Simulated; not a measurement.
# 3 CS2 + 3 H2O in a periodic box: molecular dynamics

The plan is to see how the packed molecules move, order and perhaps react. The start is relaxed first. Runs: 250 steps of 0.5 fs under a Langevin thermostat at 700 K; 330 steps of 0.5 fs under a Langevin thermostat at 700 K. The molecules were packed at random to 0.925 g/cm³.

Method: DFT PBE+D3(BJ), plane waves, PAW, scalar-relativistic, no spin polarisation.

### Step 1. The starting structure

The cell holds 18 atoms (C3H6O3S6): a = 7.974 Å, b = 7.974 Å, c = 7.974 Å, α = 90.00°, β = 90.00°, γ = 90.00°.

The coordinates stand in the first input below.

### Step 2. Preparing the start

Contents of input.yaml:

```yaml
accuracy: low
crystal:
  lattice:
    - [7.973873, 0.0, 0.0]
    - [0.0, 7.973873, 0.0]
    - [0.0, 0.0, 7.973873]
  atoms:
    - { symbol: S, position: [0.9245283, 0.8408779, 0.713274] }
    - { symbol: C, position: [0.9506615, 0.9251392, 0.5384984] }
    - { symbol: S, position: [0.9767946, 1.0094006, 0.3637228] }
    - { symbol: S, position: [0.4491992, 0.3670333, -0.0250505] }
    - { symbol: C, position: [0.5297376, 0.1925561, 0.0123752] }
    - { symbol: S, position: [0.610276, 0.0180788, 0.0498009] }
    - { symbol: S, position: [1.0503424, 0.6159283, 0.0520664] }
    - { symbol: C, position: [0.9351659, 0.5298971, 0.1849665] }
    - { symbol: S, position: [0.8199894, 0.4438659, 0.3178665] }
    - { symbol: O, position: [0.1431033, 0.5590265, 0.5841088] }
    - { symbol: H, position: [0.0627498, 0.6076482, 0.5070792] }
    - { symbol: H, position: [0.2506672, 0.5964074, 0.541836] }
    - { symbol: O, position: [0.4007691, 0.874861, 0.687854] }
    - { symbol: H, position: [0.3823651, 0.9796598, 0.6292638] }
    - { symbol: H, position: [0.3990222, 0.7912463, 0.5997639] }
    - { symbol: O, position: [0.9372701, 0.2554325, 0.9375789] }
    - { symbol: H, position: [0.8516417, 0.3272806, 0.89004] }
    - { symbol: H, position: [0.905033, 0.1438355, 0.9020658] }
basis:
  ecutwfc: 420.0
kpoints:
  mp_grid: { grid: [1, 1, 1] }
hamiltonian:
  xc: pbe
  dispersion: d3bj
scf:
  occupations: { method: fermi_dirac, width: 0.05 }
  lower_state_search: "off"
relax:
  f_tol: 0.3
  max_steps: 15
  adjacent_minimum: "off"
```

Command:

```sh
dft run input.yaml --threads 1 --pin off --max-ram 3072MiB --backend cpu --events-out ev --progress --plain --runs-dir out
```

What it wrote:

```text
Warning: RAYON_NUM_THREADS=1 ignored (pool sized by the plan → 1); use --threads N
Engine: dft, aarch64-unknown-linux-gnu
Pseudopotentials: kind: paw
Pseudopotential: S, paw, valence charge 6, recommended cutoff 420 eV (normal), S.paw
Pseudopotential: C, paw, valence charge 4, recommended cutoff 420 eV (normal), C.paw
Pseudopotential: O, paw, valence charge 6, recommended cutoff 420 eV (normal), O.paw
Pseudopotential: H, paw, valence charge 1, recommended cutoff 420 eV (normal), H.paw
Functional definition: PBE
  parameter kappa = 0.804
  parameter beta = 0.06672455060314922
  exchange = pbe_x(kappa = kappa, mu = beta*pi^2/3)
  correlation = pbe_c(beta = beta)
Crystal: 18 atoms, lattice volume = 507.000 Å³
Basis set: ecut = 420 eV, 9843 PW (Γ), exchange–correlation on 108×108×108 points (8 copies of the dense FFT grid, shifted against one another)
Bands: 54, of which v1, the nominal top of the filled ones, is band 36 counted from 1 (35 counted from 0)
Symmetry: 1 space group operations
Space group: P1 (ITA 1), of the structure as read, at distance tolerance 8.0e-5 Å
k-points: 1
Non-local potential: S, projectors of the file, l = 0: 2, l = 1: 2, l = 2: 2
Non-local potential: C, projectors of the file, l = 0: 2, l = 1: 2, l = 2: 1
Non-local potential: O, projectors of the file, l = 0: 2, l = 1: 2, l = 2: 1
Non-local potential: H, projectors of the file, l = 0: 2, l = 1: 1
PAW form: soft (Blöchl's): semilocal exchange-correlation on the pseudo side does not see the compensation charge
PAW one-centre angular grid: S, 110 points (default); XC on 64 Gauss nodes
PAW one-centre angular grid: C, 110 points (default); XC on 64 Gauss nodes
PAW one-centre angular grid: O, 110 points (default); XC on 64 Gauss nodes
PAW one-centre angular grid: H, 110 points (default); XC on 64 Gauss nodes
Initial density: superposition of atomic densities (neutral atoms: chi_scale 0, normalization atom), corrected by the library's trained network
Initial wavefunctions: pseudopotential atomic-orbital guess
Functional: x = pbe(κ = 0.804, μ = 0.2195149727645171), c = pbe(β = 0.06672455060314922)
SCF iter   1: F=—  HF=-7960.999057 eV  |F-HF|=—  |Δ(HF+E_count)|=         —  Δρ=2.54e-3  dr2=5.49e-2  ethr=1.77e-3  ⟨swp⟩=8.0  Hψ=274  notcnv=0  defer=2
preconditioner: auto → Resta (q_TF=auto, 1.971 Å⁻¹)  ε∞=2.5  [insulator: Δε(μ)=3.391 eV  Ē_g=10.814 eV  σ=0.050 eV  W_gap=1.00  n_scr=80 (ndim 8)  ℏωp=13.4 eV  f_vac=0.352  D(μ)=0.00/eV (n_scr^D=0)  ε∞_Penn≈2.5]
SCF iter   2: F=—  HF=-7960.971029 eV  |F-HF|=—  |Δ(HF+E_count)|=   2.80e-2  Δρ=1.22e-3  dr2=1.31e-2  ethr=7.62e-5  ⟨swp⟩=2.0  Hψ=91  notcnv=0  defer=11
SCF iter   3: F=—  HF=-7960.969494 eV  |F-HF|=—  |Δ(HF+E_count)|=   1.54e-3  Δρ=5.45e-4  dr2=2.27e-3  ethr=1.82e-5  ⟨swp⟩=2.0  Hψ=73  notcnv=0  defer=11
SCF iter   4: F=—  HF=-7960.969922 eV  |F-HF|=—  |Δ(HF+E_count)|=   4.29e-4  Δρ=1.61e-4  dr2=3.66e-4  ethr=3.15e-6  ⟨swp⟩=2.0  Hψ=83  notcnv=0  defer=11
SCF iter   5: F=—  HF=-7960.969936 eV  |F-HF|=—  |Δ(HF+E_count)|=   1.33e-5  Δρ=9.03e-5  dr2=1.08e-4  ethr=5.09e-7  ⟨swp⟩=2.0  Hψ=63  notcnv=0  defer=11
SCF iter   6: F=-7960.969906 eV  HF=-7960.969920 eV  |F-HF|=1.41e-5  |Δ(HF+E_count)|=   1.57e-5  Δρ=3.86e-5  dr2=1.94e-5  ethr=1.39e-7  ⟨swp⟩=3.0  Hψ=173  notcnv=0
SCF 1 converged in 6 iterations: F = -7960.969906 eV  dr2 = 1.94e-5
relax step   1: F+E_penalty+E_count = -7960.96990590 eV  Δ(F+E_penalty+E_count) = +0.000e0 eV  max|allowed force component| = 2.684e-1 eV/Å  Δτ_max = 0.0000 Å  (6 SCF iters, dr2 threshold 1.00e-4 eV, accepted)
Initial density: handed on by an earlier stage of this run
Initial wavefunctions: those handed on with the density
iter 1 solved again at ethr=2.69e-8 eV; its pass at ethr=3.10e-3 eV (dr2=1.94e-5 eV) is discarded
SCF iter   1: F=—  HF=-7960.969867 eV  |F-HF|=—  |Δ(HF+E_count)|=         —  Δρ=3.85e-5  dr2=1.94e-5  ethr=2.69e-8  ⟨swp⟩=1.0  Hψ=134  notcnv=0  defer=11
preconditioner: auto → Resta (q_TF=auto, 1.971 Å⁻¹)  ε∞=2.5  [insulator: Δε(μ)=3.364 eV  Ē_g=10.810 eV  σ=0.050 eV  W_gap=1.00  n_scr=80 (ndim 8)  ℏωp=13.4 eV  f_vac=0.352  D(μ)=0.00/eV (n_scr^D=0)  ε∞_Penn≈2.5]
SCF iter   2: F=—  HF=-7960.969918 eV  |F-HF|=—  |Δ(HF+E_count)|=   5.03e-5  Δρ=2.16e-5  dr2=6.47e-6  ethr=2.69e-8  ⟨swp⟩=2.0  Hψ=65  notcnv=0  defer=11
SCF iter   3: F=—  HF=-7960.969917 eV  |F-HF|=—  |Δ(HF+E_count)|=   9.09e-7  Δρ=1.10e-5  dr2=2.00e-6  ethr=8.99e-9  ⟨swp⟩=2.0  Hψ=46  notcnv=0  defer=11
SCF iter   4: F=—  HF=-7960.969916 eV  |F-HF|=—  |Δ(HF+E_count)|=   5.64e-7  Δρ=7.13e-6  dr2=6.20e-7  ethr=2.78e-9  ⟨swp⟩=2.0  Hψ=70  notcnv=0  defer=11
SCF iter   5: F=-7960.969916 eV  HF=-7960.969916 eV  |F-HF|=1.28e-8  |Δ(HF+E_count)|=   1.66e-7  Δρ=1.74e-6  dr2=1.92e-8  ethr=1.39e-10  ⟨swp⟩=3.0  Hψ=191  notcnv=0
SCF 2 converged in 5 iterations: F = -7960.969916 eV  dr2 = 1.92e-8
relax step   2: F+E_penalty+E_count = -7960.96991597 eV  Δ(F+E_penalty+E_count) = -1.006e-5 eV  max|allowed force component| = 2.684e-1 eV/Å  Δτ_max = 0.0000 Å  (5 SCF iters, accepted)
SCF converged after 5 iterations
Free energy (F): -7960.969916 eV
Harris-Foulkes:  -7960.969916 eV  (|F-HF|=1.28e-8)
Internal energy: -7960.969916 eV  (E = F + TS)
E sigma→0 (E₀):  -7960.969916 eV
Fermi energy:    -0.812417 eV
--- Per-component energies (eV) ---
  E_band       = -625.277017
  E_kinetic    = 1498.482347
  E_local      = -4978.510935  (includes V_loc(G=0)·N_el)
  E_nonlocal   = 412.285473
  E_hartree    = 1819.408537
  E_xc         = -987.379074
  E_vxc        = -1034.238337  (∫ρ·V_xc dr)
  E_paw        = -4378.164578  (= ΣΔE_a)
  E_vpaw       = -162.110372  (= ΣTr[D̂ρ^β])
  E_aug_tail   = -0.000108  (compensation charges beyond the density's cutoff)
  E_ewald      = -1346.031120
  E_disp       = -1.060459  (pairwise vdW)
  E_smearing   = -0.000000  (= −TS)
  E_closure    = 0.000000  (closes the sum)
  Σ components = -7960.969916   (vs F -7960.969916, Δ=0.00e0)
--- Forces (eV/Å), atoms counted from 1 ---
  atom   1  S     -0.15414211     0.20389940    -0.01254025
  atom   2  C     -0.13096263     0.09954795     0.15017264
  atom   3  S      0.06875073     0.05680167    -0.10865348
  atom   4  S     -0.03970851     0.00447406    -0.05783272
  atom   5  C     -0.02397421    -0.09177905     0.04075041
  atom   6  S     -0.09072867     0.00516928     0.06589667
  atom   7  S     -0.01364051     0.00588284     0.17740050
  atom   8  C      0.05757933     0.13725962    -0.08964978
  atom   9  S     -0.05660628     0.02196919     0.06478505
  atom  10  O      0.26269586    -0.26837661     0.06518259
  atom  11  H     -0.07395633    -0.04039283    -0.09469995
  atom  12  H     -0.04871799    -0.11802887    -0.05938345
  atom  13  O      0.08350923    -0.04570194     0.07910023
  atom  14  H     -0.04326880     0.08219363    -0.03820844
  atom  15  H      0.05518405     0.10940662    -0.00470010
  atom  16  O      0.19468797    -0.03766029    -0.04190180
  atom  17  H     -0.00371683     0.01101794    -0.04639587
  atom  18  H     -0.04293364    -0.13572775    -0.08926618
  max |Σ_I F_I| component: 5.61e-5 eV/Å
--- Relaxed structure (2 steps of the walk, 2 accepted, 0 SCFs on fresh bases) ---
  F+E_penalty+E_count = -7960.96991597 eV   max|allowed force component| = 2.684e-1 eV/Å
  atoms:
    - { symbol: S, position: [0.9245283000000001, 0.8408779000000001, 0.7132740000000001] }
    - { symbol: C, position: [0.9506615000000002, 0.9251392000000002, 0.5384984000000002] }
    - { symbol: S, position: [0.9767946000000001, 1.0094006000000002, 0.3637228] }
    - { symbol: S, position: [0.4491992, 0.3670333, -0.025050500000000003] }
    - { symbol: C, position: [0.5297376000000001, 0.19255610000000004, 0.012375200000000001] }
    - { symbol: S, position: [0.6102760000000002, 0.0180788, 0.04980090000000001] }
    - { symbol: S, position: [1.0503424, 0.6159283000000001, 0.0520664] }
    - { symbol: C, position: [0.9351659000000001, 0.5298971000000001, 0.18496650000000003] }
    - { symbol: S, position: [0.8199894000000001, 0.44386590000000004, 0.3178665] }
    - { symbol: O, position: [0.14310330000000002, 0.5590265, 0.5841088] }
    - { symbol: H, position: [0.0627498, 0.6076482000000001, 0.5070792] }
    - { symbol: H, position: [0.25066720000000003, 0.5964074000000001, 0.541836] }
    - { symbol: O, position: [0.40076910000000004, 0.8748610000000001, 0.687854] }
    - { symbol: H, position: [0.38236510000000007, 0.9796598, 0.6292638] }
    - { symbol: H, position: [0.39902220000000005, 0.7912463000000001, 0.5997639000000001] }
    - { symbol: O, position: [0.9372701, 0.25543250000000006, 0.9375789000000001] }
    - { symbol: H, position: [0.8516417000000001, 0.3272806, 0.8900400000000002] }
    - { symbol: H, position: [0.9050330000000001, 0.14383550000000003, 0.9020658000000001] }
```

It took 8.6 s on 1 thread of Arm Neoverse N1, shared host; peak memory 0.43 GiB.

Step by step:

```
step  energy from step 1 (eV/cell)  largest force component (eV/Å)
   1                        0.0000                          0.2684
   2                        0.0000                          0.2684
```

Step 1 is the start. Step 2 solves the same geometry again.

### Step 3. Run 1

250 steps of 0.5 fs under a Langevin thermostat at 700 K, from the relaxed start.

input.yaml: that of step 2 with these lines changed.

```diff
@@ -35,5 +35,9 @@
   lower_state_search: "off"
-relax:
-  f_tol: 0.3
-  max_steps: 15
-  adjacent_minimum: "off"
+md:
+  timestep: 0.5
+  n_steps: 250
+  ensemble: nvt_langevin
+  temperature: 700.0
+  initial_velocities: maxwell_boltzmann
+  seed: 524945
+  friction: 0.02
```

Command:

```sh
dft run input.yaml --threads 1 --pin off --max-ram 3072MiB --backend cpu --events-out ev --progress --plain --runs-dir out
```

What it wrote (excerpt; [...] marks lines left out):

```text
Warning: md: disabling space-group detection — thermal motion breaks the input geometry's symmetry, so no spatial operation reduces the k-mesh or symmetrises the density; time reversal is kept, so that k and −k are solved as one point where they differ and the mesh holds both, and exact [...]
Warning: RAYON_NUM_THREADS=1 ignored (pool sized by the plan → 1); use --threads N
[...]
Pseudopotentials: kind: paw
Pseudopotential: S, paw, valence charge 6, recommended cutoff 420 eV (normal), S.paw
Pseudopotential: C, paw, valence charge 4, recommended cutoff 420 eV (normal), C.paw
[...]
md step     3: t =     1.50 fs  T =   493.2 K  F+E_penalty+E_count = -7960.73329257 eV  E_kin = 1.147455 eV  (9 SCF iters)
[...]
md step     6: t =     3.00 fs  T =   516.1 K  F+E_penalty+E_count = -7960.58838994 eV  E_kin = 1.200722 eV  (6 SCF iters)
[...]
md step     9: t =     4.50 fs  T =   593.0 K  F+E_penalty+E_count = -7960.67887572 eV  E_kin = 1.379638 eV  (7 SCF iters)
[...]
md step    11: t =     5.50 fs  T =   606.4 K  F+E_penalty+E_count = -7960.65760382 eV  E_kin = 1.410831 eV  (6 SCF iters)
md step    12: t =     6.00 fs  T =   565.9 K  F+E_penalty+E_count = -7960.60341603 eV  E_kin = 1.316723 eV  (7 SCF iters)
```

### Step 4. The output, continued: dynamics from the start

Output, continued (excerpt; [...] marks lines left out):

```text
md step    13: t =     6.50 fs  T =   560.9 K  F+E_penalty+E_count = -7960.55561717 eV  E_kin = 1.305019 eV  (7 SCF iters)
[...]
md step    28: t =    14.00 fs  T =   672.4 K  F+E_penalty+E_count = -7960.67759596 eV  E_kin = 1.564480 eV  (7 SCF iters)
[...]
md step    43: t =    21.50 fs  T =   752.3 K  F+E_penalty+E_count = -7960.61363294 eV  E_kin = 1.750265 eV  (7 SCF iters)
[...]
  atom   3  S     -1.17257291    -0.36091831     2.35875702
  atom   4  S     -1.43293607     1.41416142    -0.62216325
  atom   5  C      2.07933765    -2.26095671     1.17508795
  atom   6  S     -0.96449582     0.71590539    -0.46433689
  atom   7  S      0.27413026    -0.37027698    -0.38283920
  atom   8  C     -0.42289525     0.50004928     0.54807280
[...]
--- MD trajectory: 250 steps, t = 0.0 → 125.0 fs ---
  final state: T = 784.2 K   F+E_penalty+E_count = -7960.72932387 eV   E_kin = 1.824567 eV
```

It took 15 min on 1 thread of Arm Neoverse N1, shared host; peak memory 0.5 GiB.

### Step 5. What the atoms did

One step in 10; energies are changes from step 0; msd is the mean square displacement from the start, the centre of mass held:

```
time (fs)  T (K)  potential energy change (meV/atom)  msd H (Å²)  msd S (Å²)  msd C (Å²)  msd O (Å²)
      0.0    661                                 0.0       0.000       0.000       0.000       0.000
      5.0    616                                15.8       0.032       0.001       0.001       0.000
     10.0    656                                13.8       0.131       0.006       0.002       0.001
     15.0    677                                22.1       0.277       0.012       0.005       0.003
     20.0    638                                28.5       0.512       0.021       0.010       0.004
     25.0    648                                32.7       0.714       0.033       0.014       0.006
     30.0    745                                19.4       0.977       0.049       0.014       0.010
     35.0    717                                24.8       1.141       0.067       0.014       0.015
     40.0    774                                22.1       1.463       0.085       0.019       0.020
     45.0    629                                33.0       1.783       0.101       0.027       0.024
     50.0    710                                25.4       1.991       0.118       0.023       0.031
     55.0    730                                20.0       2.077       0.137       0.020       0.037
     60.0    990                                18.5       2.257       0.157       0.040       0.045
     65.0    805                                19.3       2.483       0.182       0.073       0.050
     70.0    671                                33.3       2.507       0.207       0.098       0.057
     75.0    654                                42.3       2.457       0.230       0.116       0.067
     80.0    744                                30.1       2.515       0.254       0.121       0.074
     85.0    766                                29.7       2.696       0.275       0.122       0.088
     90.0    817                                24.9       2.749       0.298       0.129       0.107
     95.0    802                                22.1       2.609       0.323       0.129       0.132
    100.0    855                                15.5       2.618       0.354       0.137       0.155
    105.0    672                                15.6       2.723       0.381       0.154       0.175
    110.0    730                                17.9       2.557       0.403       0.170       0.199
    115.0    703                                12.6       2.366       0.421       0.185       0.228
    120.0    669                                25.1       2.132       0.445       0.191       0.248
    125.0    784                                13.4       2.149       0.474       0.207       0.263
```

time (fs), T (K) and a bar:
```
      0.0        661 ######
      5.5        606 ##
     11.0        583 
     16.5        674 #######
     21.5        752 ############
     27.0        749 ############
     32.5        671 #######
     38.0        659 ######
     43.5        617 ##
     49.0        624 ###
     54.5        696 ########
     60.0        990 ##############################
     65.0        805 ################
     70.5        635 ####
     76.0        632 ####
     81.5        759 #############
     87.0        772 ##############
     92.5        888 ######################
     98.0        737 ###########
    103.5        693 ########
    108.5        638 ####
    114.0        675 #######
    119.5        635 ####
    125.0        784 ###############
```

Pair distribution over the second half of the run:

```
r (Å)  g S–S  g S–H  g H–H
 0.68   0.00   0.00   0.00
 0.84   0.00   0.00   0.00
 1.00   0.00   0.00   0.00
 1.16   0.00   0.00   0.00
 1.32   0.00   0.00   2.64
 1.48   0.00   0.00  11.14
 1.64   0.00   0.00   7.40
 1.80   0.00   0.00   0.50
 1.96   0.00   0.00   0.00
 2.12   0.00   0.26   0.60
 2.28   0.00   0.19   0.87
 2.44   0.00   0.26   1.75
 2.60   0.00   1.09   0.88
 2.76   0.00   1.31   0.58
 2.92   0.09   1.61   0.49
 3.08   3.83   1.28   0.82
 3.24   1.36   1.39   1.13
 3.40   0.56   1.34   0.86
 3.56   0.78   0.93   1.12
 3.72   1.91   1.69   1.49
 3.88   2.72   1.63   1.09
```

First peaks of g(r) (not always the tallest), and, where a minimum follows, the mean number of second-named atoms round a first-named one up to the next minimum:

```
pair  peak (Å)  height  minimum (Å)  neighbours
 S–S      3.08     3.8         3.32         1.0
 S–H      2.68     1.4            -           -
 H–H      1.56    12.0         1.88         1.0
```

[end of part 1 of 3]
